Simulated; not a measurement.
# TiAsS3: one candidate structure, part 2 of 4

Aim: relax TiAsS3 from this start, cubic perovskite type (Pm-3m, No. 221), and see where it ends.

DFT PBE, scalar-relativistic, plane waves, PAW. The steps go on from the part before.

**4. The relaxation**

The input, input.yaml:

```yaml
crystal:
  lattice:
    - [4.6724586828, 0.0, 0.0]
    - [0.0, 4.6724586828, 0.0]
    - [0.0, 0.0, 4.6724586828]
  atoms:
    - { symbol: Ti, position: [0.5, 0.5, 0.5] }
    - { symbol: As, position: [0.0, 0.0, 0.0] }
    - { symbol: S, position: [0.0, 0.5, 0.5] }
    - { symbol: S, position: [0.5, 0.0, 0.5] }
    - { symbol: S, position: [0.5, 0.5, 0.0] }
basis:
  ecutwfc: 420
kpoints:
  mp_grid: { grid: [8, 8, 8] }
hamiltonian:
  xc: pbe
scf:
  occupations: { method: gaussian, width: 0.1 }
output:
  forces: true
  stress: true
  eigenvalues: true
relax:
  adjacent_minimum: "off"
  f_tol: 0.01
  max_steps: 80
  cell: { stress_tol: 0.05 }
```

Run with:

```console
dft run input.yaml --threads 1 --pin off --max-ram 2560MiB --backend cpu --events-out ev --progress --plain --runs-dir out
```

The program printed:

```text
Warning: RAYON_NUM_THREADS=1 ignored (pool sized by the plan → 1); use --threads N
Engine: dft, aarch64-unknown-linux-gnu
Pseudopotentials: kind: paw
Pseudopotential: Ti, paw, valence charge 12, recommended cutoff 420 eV (normal), Ti.paw
Pseudopotential: As, paw, valence charge 15, recommended cutoff 420 eV (normal), As.paw
Pseudopotential: S, paw, valence charge 6, recommended cutoff 420 eV (normal), S.paw
Functional definition: PBE
  parameter kappa = 0.804
  parameter beta = 0.06672455060314922
  exchange = pbe_x(kappa = kappa, mu = beta*pi^2/3)
  correlation = pbe_c(beta = beta)
Crystal: 5 atoms, lattice volume = 102.009 Å³
Basis set: ecut = 420 eV, 1935 PW (Γ), exchange–correlation on 64×64×64 points (8 copies of the dense FFT grid, shifted against one another)
Bands: 28, of which v1, the nominal top of the filled ones, is band 23 counted from 1 (22 counted from 0)
Symmetry: 48 space group operations
Space group: Pm-3m (ITA 221), of the structure as read, at distance tolerance 4.7e-5 Å
k-points: 35 of 512
Non-local potential: Ti, projectors of the file, l = 0: 3, l = 1: 2, l = 2: 3, l = 3: 1
Non-local potential: As, projectors of the file, l = 0: 2, l = 1: 2, l = 2: 3, l = 3: 1
Non-local potential: S, projectors of the file, l = 0: 2, l = 1: 2, l = 2: 2
PAW form: soft (Blöchl's): semilocal exchange-correlation on the pseudo side does not see the compensation charge
PAW one-centre angular grid: Ti, 590 points (default); XC on 64 Gauss nodes
PAW one-centre angular grid: As, 590 points (default); XC on 64 Gauss nodes
PAW one-centre angular grid: S, 110 points (default); XC on 64 Gauss nodes
Initial density: superposition of atomic densities (neutral atoms: chi_scale 0, normalization atom), corrected by the library's trained network
Initial wavefunctions: pseudopotential atomic-orbital guess
Functional: x = pbe(κ = 0.804, μ = 0.2195149727645171), c = pbe(β = 0.06672455060314922)
SCF iter   1: F=—  HF=-10062.391332 eV  |F-HF|=—  |Δ(HF+E_count)|=         —  Δρ=4.81e-3  dr2=2.96e-2  ethr=1.77e-3  ⟨swp⟩=5.9  Hψ=4165  notcnv=0
preconditioner: auto → Kerker (q_TF=auto, 2.380 Å⁻¹)  [metal: Δε(μ)=0.012 eV  Ē_g=6.678 eV  σ=0.100 eV  W_gap=0.07  n_scr=26 (ndim 8)  ℏωp=19.1 eV  f_vac=0.000  D(μ)=4.99/eV (n_scr^D=32)]
SCF iter   2: F=—  HF=-10062.388988 eV  |F-HF|=—  |Δ(HF+E_count)|=   2.34e-3  Δρ=2.24e-3  dr2=6.62e-3  ethr=6.58e-5  ⟨swp⟩=1.0  Hψ=1260  notcnv=0
SCF iter   3: F=—  HF=-10062.388614 eV  |F-HF|=—  |Δ(HF+E_count)|=   3.73e-4  Δρ=2.93e-4  dr2=1.43e-4  ethr=1.47e-5  ⟨swp⟩=1.1  Hψ=962  notcnv=0
SCF iter   4: F=—  HF=-10062.388628 eV  |F-HF|=—  |Δ(HF+E_count)|=   1.35e-5  Δρ=1.07e-4  dr2=1.02e-5  ethr=3.17e-7  ⟨swp⟩=2.0  Hψ=1615  notcnv=0
SCF iter   5: F=—  HF=-10062.388887 eV  |F-HF|=—  |Δ(HF+E_count)|=   2.59e-4  Δρ=4.02e-5  dr2=1.53e-6  ethr=2.26e-8  ⟨swp⟩=2.0  Hψ=1690  notcnv=0
SCF iter   6: F=—  HF=-10062.388887 eV  |F-HF|=—  |Δ(HF+E_count)|=   4.63e-7  Δρ=1.18e-5  dr2=2.05e-7  ethr=3.40e-9  ⟨swp⟩=2.0  Hψ=1645  notcnv=0
SCF iter   7: F=-10062.388888 eV  HF=-10062.388888 eV  |F-HF|=6.08e-9  |Δ(HF+E_count)|=   1.61e-7  Δρ=3.02e-6  dr2=1.46e-8  ethr=2.22e-10  ⟨swp⟩=5.8  Hψ=3508  notcnv=0
SCF 1 converged in 7 iterations: F = -10062.388888 eV  dr2 = 1.46e-8
relax step   1: F+E_penalty+E_count = -10062.38888764 eV  Δ(F+E_penalty+E_count) = +0.000e0 eV  max|allowed force component| = 5.505e-29 eV/Å  Δτ_max = 0.0000 Å  P = +0.550 GPa  Ω = 102.009 Å³  (7 SCF iters, dr2 threshold 1.00e-7 eV, accepted)
Crystal: 5 atoms, lattice volume = 102.606 Å³
Basis set: ecut = 420 eV, 2007 PW (Γ), exchange–correlation on 64×64×64 points (8 copies of the dense FFT grid, shifted against one another)
Initial density: handed on by an earlier stage of this run
Initial wavefunctions: those handed on with the density
iter 1 solved again at ethr=1.14e-5 eV; its pass at ethr=3.10e-3 eV (dr2=5.11e-3 eV) is discarded
SCF iter   1: F=—  HF=-10062.390265 eV  |F-HF|=—  |Δ(HF+E_count)|=         —  Δρ=1.33e-3  dr2=4.86e-3  ethr=1.14e-5  ⟨swp⟩=1.0  Hψ=4362  notcnv=0
preconditioner: auto → Kerker (q_TF=auto, 2.378 Å⁻¹)  [metal: Δε(μ)=0.002 eV  Ē_g=6.647 eV  σ=0.100 eV  W_gap=0.01  n_scr=26 (ndim 8)  ℏωp=19.0 eV  f_vac=0.000  D(μ)=5.14/eV (n_scr^D=56)]
SCF iter   2: F=—  HF=-10062.389921 eV  |F-HF|=—  |Δ(HF+E_count)|=   3.44e-4  Δρ=6.42e-4  dr2=1.37e-3  ethr=1.08e-5  ⟨swp⟩=1.0  Hψ=980  notcnv=0
SCF iter   3: F=—  HF=-10062.389770 eV  |F-HF|=—  |Δ(HF+E_count)|=   1.51e-4  Δρ=9.35e-5  dr2=2.14e-5  ethr=3.04e-6  ⟨swp⟩=1.1  Hψ=989  notcnv=0
SCF iter   4: F=—  HF=-10062.390023 eV  |F-HF|=—  |Δ(HF+E_count)|=   2.53e-4  Δρ=3.14e-5  dr2=1.30e-6  ethr=4.76e-8  ⟨swp⟩=2.3  Hψ=1389  notcnv=0
iter 5 did not close the SCF: its close was put off for the readings that it lacked (scf_convergence_deferred on its scf_iter line)
SCF iter   5: F=-10062.390023 eV  HF=-10062.390023 eV  |F-HF|=8.53e-8  |Δ(HF+E_count)|=   1.66e-7  Δρ=9.52e-6  dr2=1.60e-7  ethr=2.88e-9  ⟨swp⟩=2.0  Hψ=1719  notcnv=0
SCF iter   6: F=-10062.390023 eV  HF=-10062.390023 eV  |F-HF|=7.49e-9  |Δ(HF+E_count)|=   1.27e-8  Δρ=5.30e-6  dr2=4.53e-8  ethr=3.56e-10  ⟨swp⟩=2.0  Hψ=3577  notcnv=0
SCF 2 converged in 6 iterations: F = -10062.390023 eV  dr2 = 4.53e-8
relax step   2: F+E_penalty+E_count = -10062.39002274 eV  Δ(F+E_penalty+E_count) = -1.135e-3 eV  max|allowed force component| = 1.063e-29 eV/Å  Δτ_max = 0.0000 Å  P = +0.083 GPa  Ω = 102.606 Å³  energy of the carried Pulay correction = -3.983e-5 eV  (6 SCF iters, dr2 threshold 5.00e-7 eV, accepted)
Crystal: 5 atoms, lattice volume = 102.713 Å³
iter 1 solved again at ethr=3.55e-7 eV; its pass at ethr=3.10e-3 eV (dr2=1.60e-4 eV) is discarded
SCF iter   1: F=—  HF=-10062.389811 eV  |F-HF|=—  |Δ(HF+E_count)|=         —  Δρ=2.36e-4  dr2=1.53e-4  ethr=3.55e-7  ⟨swp⟩=1.0  Hψ=4287  notcnv=0
preconditioner: auto → Kerker (q_TF=auto, 2.378 Å⁻¹)  [metal: Δε(μ)=0.002 eV  Ē_g=6.636 eV  σ=0.100 eV  W_gap=0.01  n_scr=26 (ndim 8)  ℏωp=19.0 eV  f_vac=0.000  D(μ)=5.18/eV (n_scr^D=56)]
SCF iter   2: F=—  HF=-10062.389805 eV  |F-HF|=—  |Δ(HF+E_count)|=   6.33e-6  Δρ=1.14e-4  dr2=4.32e-5  ethr=3.40e-7  ⟨swp⟩=1.0  Hψ=980  notcnv=0
SCF iter   3: F=—  HF=-10062.390049 eV  |F-HF|=—  |Δ(HF+E_count)|=   2.44e-4  Δρ=1.75e-5  dr2=7.27e-7  ethr=9.60e-8  ⟨swp⟩=1.2  Hψ=991  notcnv=0
SCF iter   4: F=—  HF=-10062.390043 eV  |F-HF|=—  |Δ(HF+E_count)|=   5.59e-6  Δρ=5.44e-6  dr2=3.95e-8  ethr=1.62e-9  ⟨swp⟩=2.3  Hψ=1414  notcnv=0
iter 5 did not close the SCF: its close was put off for the readings that it lacked (scf_convergence_deferred on its scf_iter line)
SCF iter   5: F=-10062.390043 eV  HF=-10062.390043 eV  |F-HF|=7.49e-10  |Δ(HF+E_count)|=   1.20e-8  Δρ=1.44e-6  dr2=4.24e-9  ethr=8.77e-11  ⟨swp⟩=2.9  Hψ=1787  notcnv=0
SCF iter   6: F=-10062.390043 eV  HF=-10062.390043 eV  |F-HF|=1.60e-9  |Δ(HF+E_count)|=   2.99e-9  Δρ=6.55e-7  dr2=8.58e-10  ethr=9.42e-12  ⟨swp⟩=2.1  Hψ=3424  notcnv=0
SCF 3 converged in 6 iterations: F = -10062.390043 eV  dr2 = 8.58e-10
relax step   3: F+E_penalty+E_count = -10062.39004324 eV  Δ(F+E_penalty+E_count) = -2.050e-5 eV  max|allowed force component| = 3.355e-29 eV/Å  Δτ_max = 0.0000 Å  P = +0.001 GPa  Ω = 102.713 Å³  energy of the carried Pulay correction = -4.689e-5 eV  (6 SCF iters, dr2 threshold 1.70e-8 eV, accepted)
Initial wavefunctions: pseudopotential atomic-orbital guess (no wavefunctions were taken with the density)
iter 1 solved again at ethr=1.67e-7 eV; its pass at ethr=3.10e-3 eV (dr2=7.52e-5 eV) is discarded
SCF iter   1: F=—  HF=-10062.389821 eV  |F-HF|=—  |Δ(HF+E_count)|=         —  Δρ=3.75e-5  dr2=4.89e-8  ethr=1.67e-7  ⟨swp⟩=3.0  Hψ=6513  notcnv=0
preconditioner: auto → Kerker (q_TF=auto, 2.378 Å⁻¹)  [metal: Δε(μ)=0.002 eV  Ē_g=6.635 eV  σ=0.100 eV  W_gap=0.01  n_scr=26 (ndim 8)  ℏωp=19.0 eV  f_vac=0.000  D(μ)=5.18/eV (n_scr^D=56)]
SCF iter   2: F=—  HF=-10062.390082 eV  |F-HF|=—  |Δ(HF+E_count)|=   2.62e-4  Δρ=1.89e-5  dr2=1.18e-8  ethr=1.09e-10  ⟨swp⟩=2.9  Hψ=1906  notcnv=0
SCF iter   3: F=—  HF=-10062.390086 eV  |F-HF|=—  |Δ(HF+E_count)|=   3.69e-6  Δρ=7.90e-6  dr2=2.08e-9  ethr=2.63e-11  ⟨swp⟩=1.0  Hψ=980  notcnv=0
iter 4 did not close the SCF: its close was put off for the readings that it lacked (scf_convergence_deferred on its scf_iter line)
SCF iter   4: F=-10062.390087 eV  HF=-10062.390087 eV  |F-HF|=9.09e-12  |Δ(HF+E_count)|=   7.71e-7  Δρ=1.90e-7  dr2=3.96e-11  ethr=4.63e-12  ⟨swp⟩=2.4  Hψ=1355  notcnv=0
iter 5 did not close the SCF: its close was put off for the readings that it lacked (scf_convergence_deferred on its scf_iter line)
SCF iter   5: F=-10062.390087 eV  HF=-10062.390087 eV  |F-HF|=1.82e-12  |Δ(HF+E_count)|=  2.00e-11  Δρ=5.74e-8  dr2=4.08e-12  ethr=1.00e-12  ⟨swp⟩=1.0  Hψ=980  notcnv=0
iter 6 did not close the SCF: its close was put off for the readings that it lacked (scf_convergence_deferred on its scf_iter line)
SCF iter   6: F=-10062.390087 eV  HF=-10062.390087 eV  |F-HF|=3.64e-12  |Δ(HF+E_count)|=    0.00e0  Δρ=2.75e-8  dr2=1.03e-12  ethr=1.00e-12  ⟨swp⟩=1.0  Hψ=980  notcnv=0
iter 7 did not close the SCF: its close was put off for the readings that it lacked (scf_convergence_deferred on its scf_iter line)
SCF iter   7: F=-10062.390087 eV  HF=-10062.390087 eV  |F-HF|=1.82e-12  |Δ(HF+E_count)|=  1.82e-12  Δρ=6.19e-9  dr2=9.14e-14  ethr=1.00e-12  ⟨swp⟩=1.0  Hψ=980  notcnv=0
SCF iter   8: F=-10062.390087 eV  HF=-10062.390087 eV  |F-HF|=1.82e-12  |Δ(HF+E_count)|=  1.82e-12  Δρ=2.30e-9  dr2=1.24e-14  ethr=1.00e-12  ⟨swp⟩=1.8  Hψ=2237  notcnv=0
SCF 4 converged in 8 iterations: F = -10062.390087 eV  dr2 = 1.24e-14
relax step   4: F+E_penalty+E_count = -10062.39008682 eV  Δ(F+E_penalty+E_count) = -4.357e-5 eV  max|allowed force component| = 2.793e-29 eV/Å  Δτ_max = 0.0000 Å  P = +0.001 GPa  Ω = 102.713 Å³  stress off target by 6.19e-4 GPa  SCF on the basis re-selected at this cell (its energy is not comparable with the rows above)  (8 SCF iters)
basis re-selected at this cell: Δ(F+E_penalty+E_count) = -4.357e-5 eV, ΔP = -0.000 GPa vs the last step (what re-selecting the basis moved, of the pressure what is left beyond the Pulay correction that the steps carried, after the strain that the cell walked since its last selection, with what the two solves' SCF thresholds leave and, on support functions, any second-order correction that the steps lacked; it is no measure of the basis error at this ecutwfc). This SCF's stress stands 6.19e-4 GPa from its target on what of the cell is left free (relax.cell.stress_tol is 5.00e-2 GPa) and its largest allowed force component is 2.79e-29 eV/Å (relax.f_tol is 1.00e-2 eV/Å): within both
SCF converged after 8 iterations
Free energy (F): -10062.390087 eV
Harris-Foulkes:  -10062.390087 eV  (|F-HF|=1.82e-12)
Internal energy: -10062.364184 eV  (E = F + TS)
E sigma→0 (E₀):  -10062.377136 eV
Entropy (-TS):   -0.025903 eV (-5.181 meV/atom)
Fermi energy:    7.484514 eV
--- Per-component energies (eV) ---
  E_band       = -493.351769
  E_kinetic    = 689.787747
  E_local      = -3328.064351  (includes V_loc(G=0)·N_el)
  E_nonlocal   = -579.532222
  E_hartree    = 1566.810135
  E_xc         = -465.016768
  E_vxc        = -459.405283  (∫ρ·V_xc dr)
  E_paw        = -4681.089814  (= ΣΔE_a)
  E_vpaw       = 50.241929  (= ΣTr[D̂ρ^β])
  E_aug_tail   = 0.000139  (compensation charges beyond the density's cutoff)
  E_ewald      = -3265.259050
  E_smearing   = -0.025903  (= −TS)
  E_closure    = 0.000000  (closes the sum)
  Σ components = -10062.390087   (vs F -10062.390087, Δ=0.00e0)
--- Forces (eV/Å), atoms counted from 1 ---
  atom   1  Ti    -0.00000000     0.00000000    -0.00000000
  atom   2  As     0.00000000     0.00000000     0.00000000
  atom   3  S     -0.00000000     0.00000000     0.00000000
  atom   4  S     -0.00000000     0.00000000     0.00000000
  atom   5  S      0.00000000     0.00000000     0.00000000
  max |Σ_I F_I| component: 3.42e-29 eV/Å
--- Stress (GPa, compression-positive) ---
        0.000619       0.000000      -0.000000
        0.000000       0.000619      -0.000000
       -0.000000       0.000000       0.000619
  P = ⅓ Tr σ = 0.0006 GPa (0.006 kbar)
--- Band table (eV; the first three rows and the last of 35) ---
  k-point 0: bands = ["-50.0321", "-29.1877", "-29.1877", "-29.1867", "-29.1867", "-29.1867", "-26.3093", "-26.3093", "-26.3093", "-6.3644", "-4.3860", "-4.3860", "-2.1950", "3.0346", "3.0346", "3.0346", "6.2865", "6.2865", "6.2865", "6.4208", "6.4208", "6.4208", "7.4247", "7.4247", "7.4247", "8.9257", "8.9257", "9.2282"]
  k-point 1: bands = ["-50.0321", "-29.1877", "-29.1877", "-29.1867", "-29.1867", "-29.1867", "-26.3105", "-26.3093", "-26.3093", "-6.2922", "-4.4188", "-4.3806", "-2.2498", "3.0991", "3.0991", "3.1049", "5.9001", "5.9001", "6.0598", "6.1824", "6.4204", "6.4204", "7.4334", "7.8282", "7.8282", "8.6814", "8.9347", "9.1193"]
  k-point 2: bands = ["-50.0320", "-29.1877", "-29.1876", "-29.1867", "-29.1867", "-29.1867", "-26.3132", "-26.3092", "-26.3092", "-6.0887", "-4.5436", "-4.3673", "-2.3496", "3.1903", "3.2909", "3.2909", "5.2281", "5.2281", "5.5791", "5.9523", "6.5407", "6.5407", "7.4544", "7.9995", "8.1964", "8.1964", "8.9519", "9.0820"]
  k-point 34: bands = ["-50.0316", "-29.1875", "-29.1875", "-29.1868", "-29.1868", "-29.1868", "-26.3167", "-26.3167", "-26.3167", "-4.5303", "-4.5303", "-4.5303", "-2.6502", "1.5884", "2.3113", "2.3113", "2.3113", "3.6018", "3.6018", "7.7530", "7.7530", "7.7530", "8.1317", "8.1317", "8.1317", "10.5626", "10.5626", "10.5626"]
--- Relaxed structure (3 steps of the walk, 3 accepted, 1 SCFs on fresh bases) ---
  F+E_penalty+E_count = -10062.39008682 eV   max|allowed force component| = 2.793e-29 eV/Å   (the final SCF, on the basis selected at the relaxed cell)
  cell:  # Å, volume = 102.7129 Å³
    - [4.683188935332133, -4.975319023000359e-34, -1.925929944387236e-34]
    - [-4.975319023000359e-34, 4.683188935332133, 0.0]
    - [-1.925929944387236e-34, 0.0, 4.683188935332133]
  atoms:
    - { symbol: Ti, position: [0.49999999999999994, 0.49999999999999994, 0.49999999999999994] }
    - { symbol: As, position: [-2.4903006184226962e-36, -2.5493379181082505e-38, 1.5564378865215315e-37] }
    - { symbol: S, position: [9.44596786302054e-37, 0.49999999999999994, 0.49999999999999994] }
    - { symbol: S, position: [0.49999999999999994, 5.501202874944127e-38, 0.49999999999999994] }
    - { symbol: S, position: [0.49999999999999994, 0.49999999999999994, -3.220216316943528e-38] }
```

Wall time 28 s (1 thread of Arm Neoverse V1, shared host); peak memory 0.41 GiB.

Relaxation path:

| step | energy from step 1 (eV/cell) | largest force component (eV/Å) | pressure (GPa) | volume (Å³) |
| --- | --- | --- | --- | --- |
| 1 | 0.0000 | 0.0000 | 0.55 | 102.01 |
| 2 | -0.0011 | 0.0000 | 0.08 | 102.61 |
| 3 | -0.0012 | 0.0000 | 0.00 | 102.71 |
| 4 | -0.0012 | 0.0000 | 0.00 | 102.71 |

Step 1 is the start. Step 4 repeats the geometry before it on a plane-wave basis chosen anew for that cell, so its energy need not be comparable with the rows above.

|  | before | after | change |
| --- | --- | --- | --- |
| a (Å) | 4.672 | 4.683 | +0.2 % |
| b (Å) | 4.672 | 4.683 | +0.2 % |
| c (Å) | 4.672 | 4.683 | +0.2 % |
| volume (Å³/atom) | 20.40 | 20.54 | +0.7 % |
| shortest distance (Å) | 2.336 | 2.342 | +0.2 % |
| space group (0.01 Å) | Pm-3m | Pm-3m | same |

Forces and stress were held to the start's 48 operations: a distortion of lower symmetry was not tested.

**5. Stability test: the unmoved cell on a coarse mesh**

The input, input.yaml:

```yaml
crystal:
  lattice:
    - [4.6831889353, 0.0, 0.0]
    - [0.0, 4.6831889353, 0.0]
    - [0.0, 0.0, 4.6831889353]
  atoms:
    - { symbol: Ti, position: [0.5, 0.5, 0.5] }
    - { symbol: As, position: [1.0, 1.0, 0.0] }
    - { symbol: S, position: [0.0, 0.5, 0.5] }
    - { symbol: S, position: [0.5, 0.0, 0.5] }
    - { symbol: S, position: [0.5, 0.5, 1.0] }
basis:
  ecutwfc: 420
kpoints:
  mp_grid: { grid: [6, 6, 6] }
hamiltonian:
  xc: pbe
scf:
  occupations: { method: gaussian, width: 0.1 }
output:
  forces: true
  stress: true
  eigenvalues: true
```

Run with:

```console
dft run input.yaml --threads 1 --pin off --max-ram 2560MiB --backend cpu --events-out ev --progress --plain --runs-dir out
```

The program printed, cut to the lines that bear on the results:

```text
[...]
SCF converged after 7 iterations
Free energy (F): -10062.392084 eV
[...]
E sigma→0 (E₀):  -10062.378991 eV
Entropy (-TS):   -0.026185 eV (-5.237 meV/atom)
Fermi energy:    7.449344 eV
[...]
--- Forces (eV/Å), atoms counted from 1 ---
  atom   1  Ti     0.00000000     0.00000000    -0.00000000
  atom   2  As     0.00000000     0.00000000     0.00000000
  atom   3  S      0.00000000    -0.00000000     0.00000000
  atom   4  S     -0.00000000     0.00000000     0.00000000
  atom   5  S      0.00000000     0.00000000     0.00000000
[...]
--- Stress (GPa, compression-positive) ---
       -0.000215       0.000000       0.000000
        0.000000      -0.000215       0.000000
        0.000000       0.000000      -0.000215
  P = ⅓ Tr σ = -0.0002 GPa (-0.002 kbar)
--- Band table (eV; the first three rows and the last of 20) ---
[... band rows left out ...]
[...]
```

It took 3.8 s on 1 thread of Arm Neoverse V1, shared host; peak memory 0.37 GiB.

(Part 2 of 4 ends here.)
